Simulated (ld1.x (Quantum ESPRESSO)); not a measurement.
# A TM potential for gold, from input to tests

Task: generate the file, and judge it by its errors in other configurations, its logarithmic derivatives, its ghosts and its cutoff.

The numbers are computed with ld1.x (Quantum ESPRESSO) 7.5 (LDA (PW92), scalar-relativistic, spin-unpolarised reference atom).

## 1. Starting point

Typed settings, in words:

```
element                 : gold (Au, Z = 79)
type                    : norm-conserving Troullier–Martins (Kleinman–Bylander form)
frozen core             : [Kr] 4d10 4f14
valence charge          : 19
reference configuration : 5s2 5p6 5d10 6s0 6p0 (charge +1)
partial waves           : 5s (bound): rc 1.05 bohr; 5p (bound): rc 1.40 bohr; 5d (bound): rc 1.90 bohr
local potential         : the d channel
core correction         : a·sin(br)/r model core, default radius (core density twice the valence density)
```

The outer shells as boxes (Hund's rule for the drawing; the calculation is spin-unpolarised):

```
[Kr] core
4d [↑↓][↑↓][↑↓][↑↓][↑↓]
4f [↑↓][↑↓][↑↓][↑↓][↑↓][↑↓][↑↓]
5s [↑↓]
5p [↑↓][↑↓][↑↓]
5d [↑↓][↑↓][↑↓][↑↓][↑↓]
6s [  ]
6p [  ][  ][  ]
```

An earlier all-electron run gives the scale for the radii.

All-electron outer shells of the reference configuration (LDA (PW92), scalar-relativistic, ld1.x):

```csv
shell,level (eV),outermost node (bohr),outermost maximum (bohr)
4d,-334.39,0.20,0.41
5s,-117.35,0.48,0.84
4f,-90.11,–,0.37
5p,-68.67,0.52,0.96
5d,-15.62,0.56,1.21
6s,-13.60,1.11,2.24
6p,-6.88,1.31,2.98
```

## 2. Generating the potential

The input, Au.in:

```
 &input
   title='Au', zed=79., rel=1, dft='PW', iswitch=3,
   config='[Xe] 4f14 5d10 6s0 6p0',
   nld=3, rlderiv=2.05, eminld=-11.0, emaxld=5.0, deld=0.04
 /
 &inputp
   pseudotype=2, tm=.true., lloc=2,
   nlcc=.true.,
   file_pseudopw='Au.UPF', file_wfcaegen='ae.wfc', file_wfcncgen='nc.wfc', file_beta='beta', file_chi='chi'
 /
3
5S  1  0   2.00   0.00  1.05  1.05  0.0
5P  2  1   6.00   0.00  1.40  1.40  0.0
5D  3  2  10.00   0.00  1.90  1.90  0.0
 &test
   configts(1)='5s2 5p6 5d10 6s0 6p0'
 /
```

Run with:

```sh
$ ld1.x < Au.in > Au.out
```

The output, Au.out (without the banner and most projector matrices):

```text
     Program LD1 v.7.5
     --------------------------- All-electron run ----------------------------

     Au
     scalar relativistic calculation

     atomic number is 79.00
     dft =PW   lsd =0 sic =0 latt =0  beta=0.20 tr2=1.0E-14
     Exchange-correlation= PW
                           (   1   4   0   0   0   0   0)
     mesh =1279 r(mesh) = 100.03820 a.u. xmin = -7.00 dx = 0.01250
     1 Ry =  13.60569312 eV, c = 137.03599908

     n l     nl                  e(Ry)          e(Ha)          e(eV)
     1 0     1S 1( 2.00)     -5933.7075     -2966.8538    -80732.2035
     2 0     2S 1( 2.00)     -1047.5396      -523.7698    -14252.5029
     2 1     2P 1( 6.00)      -905.9360      -452.9680    -12325.8871
     3 0     3S 1( 2.00)      -247.6996      -123.8498     -3370.1250
     3 1     3P 1( 6.00)      -206.6387      -103.3193     -2811.4625
     4 0     4S 1( 2.00)       -54.2054       -27.1027      -737.5019
     4 1     4P 1( 6.00)       -40.7389       -20.3695      -554.2815
     3 2     3D 1(10.00)      -162.7321       -81.3660     -2214.0828
     5 0     5S 1( 2.00)        -8.6249        -4.3124      -117.3475
     5 1     5P 1( 6.00)        -5.0474        -2.5237       -68.6733
     4 2     4D 1(10.00)       -24.5774       -12.2887      -334.3924
     4 3     4F 1(14.00)        -6.6230        -3.3115       -90.1109
     5 2     5D 1(10.00)        -1.1480        -0.5740       -15.6199
     6 0     6S 1( 0.00)        -0.9993        -0.4996       -13.5958
     6 1     6P 1( 0.00)        -0.5059        -0.2529        -6.8827

     final scf error:  8.5E-15 reached in  29 iterations

     Etot =  -38002.008095 Ry,  -19001.004048 Ha, -517043.660203 eV

     Ekin =   42519.941539 Ry,   21259.970769 Ha,  578513.276187 eV
     Encl =  -94540.106891 Ry,  -47270.053445 Ha,-1286283.682172 eV
     Eh   =   14721.332701 Ry,    7360.666351 Ha,  200293.935093 eV
     Exc  =    -703.175445 Ry,    -351.587722 Ha,   -9567.189310 eV

     normalization and overlap integrals

     s(1S/1S) =  1.000000  <r> =   0.0169  <r2> =    0.0004  r(max) =   0.0104
     s(2S/2S) =  1.000000  <r> =   0.0712  <r2> =    0.0060  r(max) =   0.0604
     s(2P/2P) =  1.000000  <r> =   0.0643  <r2> =    0.0050  r(max) =   0.0501
     s(3S/3S) =  1.000000  <r> =   0.1840  <r2> =    0.0387  r(max) =   0.1704
     s(3P/3P) =  1.000000  <r> =   0.1852  <r2> =    0.0398  r(max) =   0.1683
     s(4S/4S) =  1.000000  <r> =   0.4073  <r2> =    0.1872  r(max) =   0.3841
     s(4P/4P) =  1.000000  <r> =   0.4339  <r2> =    0.2140  r(max) =   0.4038
     s(3D/3D) =  1.000000  <r> =   0.1677  <r2> =    0.0329  r(max) =   0.1378
     s(5S/5S) =  1.000000  <r> =   0.9261  <r2> =    0.9630  r(max) =   0.8441
     s(5P/5P) =  1.000000  <r> =   1.0725  <r2> =    1.3027  r(max) =   0.9565
     s(4D/4D) =  1.000000  <r> =   0.4586  <r2> =    0.2431  r(max) =   0.4088
     s(4F/4F) =  1.000000  <r> =   0.4988  <r2> =    0.3017  r(max) =   0.3746
     s(5D/5D) =  1.000000  <r> =   1.5766  <r2> =    2.9625  r(max) =   1.2129
     s(6S/6S) =  1.000000  <r> =   2.6141  <r2> =    7.7347  r(max) =   2.2379
     s(6P/6P) =  1.000000  <r> =   3.5573  <r2> =   14.4503  r(max) =   2.9834

     ------------------------ End of All-electron run ------------------------

     --------------------- Generating NC pseudopotential ---------------------

      Generating local pot.: lloc=2, matching radius rcloc =   1.9000

      Computing core charge for nlcc:

       r > 0.74 : true rho core
       r < 0.74 : rho core = a sin(br)/r    a=  54.32  b=   3.64

      Integrated core pseudo-charge :  14.50

      Wfc   5S  rcut= 1.057  Using Troullier-Martins method

      Wfc   5P  rcut= 1.392  Using Troullier-Martins method

     ------------------- End of pseudopotential generation -------------------

     [... the all-electron block is printed once more ...]


     Computing logarithmic derivative in   2.03770

       Warning: n=2, l=0 expected 1 nodes, found 2
       Setting wfc to zero for this iteration
       (This warning will only be printed once per wavefunction)

     Computing logarithmic derivative in   2.03770
     Computing the partial wave expansion
     R is outside the sphere for l=    0 j= 0.00
     R is outside the sphere for l=    1 j= 0.00
       no projector for channel:   2

     ---------------------- Testing the pseudopotential ----------------------

     Au
     scalar relativistic calculation

     atomic number is 79.00   valence charge is 19.00
     dft =PW   lsd =0 sic =0 latt =0  beta=0.20 tr2=1.0E-14
     mesh =1279 r(mesh) = 100.03820 xmin = -7.00 dx = 0.01250

     n l     nl             e AE (Ry)        e PS (Ry)    De AE-PS (Ry)
     1 0     5S   1( 2.00)       -8.62488       -8.62501        0.00013
     2 1     5P   1( 6.00)       -5.04739       -5.04742        0.00002
     3 2     5D   1(10.00)       -1.14804       -1.14804        0.00000
     2 0     6S   1( 0.00)       -0.99927       -0.99927        0.00000
     3 1     6P   1( 0.00)       -0.50587       -0.49534       -0.01052  !

     eps = 1.6E-16  iter = 12

     Etot =  -38002.008095 Ry,  -19001.004048 Ha, -517043.660203 eV
     Etotps =  -315.075334 Ry,    -157.537667 Ha,   -4286.818300 eV

     Ekin =      86.756251 Ry,      43.378126 Ha,    1180.378934 eV
     Encl =    -549.873093 Ry,    -274.936547 Ha,   -7481.404564 eV
     Ehrt =     220.881135 Ry,     110.440567 Ha,    3005.240934 eV
     Ecxc =     -72.356946 Ry,     -36.178473 Ha,    -984.466401 eV
     (Ecc =     -40.849992 Ry,     -20.424996 Ha,    -555.792449 eV)
     Epseu=      -0.482681 Ry,      -0.241340 Ha,      -6.567204 eV

     ---------------------- End of pseudopotential test ----------------------
```

Run time: 3.3 s. Hardware: 1 thread, shared host. This counts the later configuration tests of the new file too.

Partial waves on a coarse radial grid (AE all-electron, PS pseudo):

| r (bohr) | 5d AE | 5d PS | 5p AE | 5p PS |
| --- | --- | --- | --- | --- |
| 0.095 | 0.2769 | 0.0022 | 0.2388 | 0.0211 |
| 0.190 | 0.0131 | 0.0171 | 0.1599 | 0.0832 |
| 0.285 | -0.3474 | 0.0547 | -0.4945 | 0.1836 |
| 0.380 | -0.4031 | 0.1205 | -0.5708 | 0.3170 |
| 0.475 | -0.2309 | 0.2138 | -0.2043 | 0.4755 |
| 0.570 | 0.0277 | 0.3283 | 0.2744 | 0.6472 |
| 0.665 | 0.2840 | 0.4531 | 0.6797 | 0.8158 |
| 0.760 | 0.4979 | 0.5757 | 0.9514 | 0.9608 |
| 0.855 | 0.6581 | 0.6842 | 1.0943 | 1.0624 |
| 0.950 | 0.7668 | 0.7699 | 1.1356 | 1.1068 |
| 1.045 | 0.8324 | 0.8288 | 1.1070 | 1.0928 |
| 1.140 | 0.8641 | 0.8607 | 1.0351 | 1.0310 |
| 1.235 | 0.8704 | 0.8689 | 0.9402 | 0.9397 |
| 1.330 | 0.8585 | 0.8585 | 0.8363 | 0.8362 |
| 1.425 | 0.8342 | 0.8346 | 0.7323 | 0.7323 |
| 1.520 | 0.8016 | 0.8019 | 0.6337 | 0.6337 |
| 1.615 | 0.7638 | 0.7639 | 0.5433 | 0.5433 |
| 1.710 | 0.7232 | 0.7232 | 0.4625 | 0.4625 |
| 1.805 | 0.6813 | 0.6813 | 0.3914 | 0.3914 |
| 1.900 | 0.6393 | 0.6393 | 0.3296 | 0.3296 |
| 1.995 | 0.5980 | 0.5980 | 0.2766 | 0.2766 |
| 2.090 | 0.5579 | 0.5579 | 0.2313 | 0.2313 |
| 2.185 | 0.5194 | 0.5194 | 0.1929 | 0.1929 |
| 2.280 | 0.4827 | 0.4827 | 0.1605 | 0.1605 |
| 2.375 | 0.4479 | 0.4479 | 0.1333 | 0.1333 |
| 2.470 | 0.4150 | 0.4150 | 0.1104 | 0.1104 |

[end of part 1 of 2]
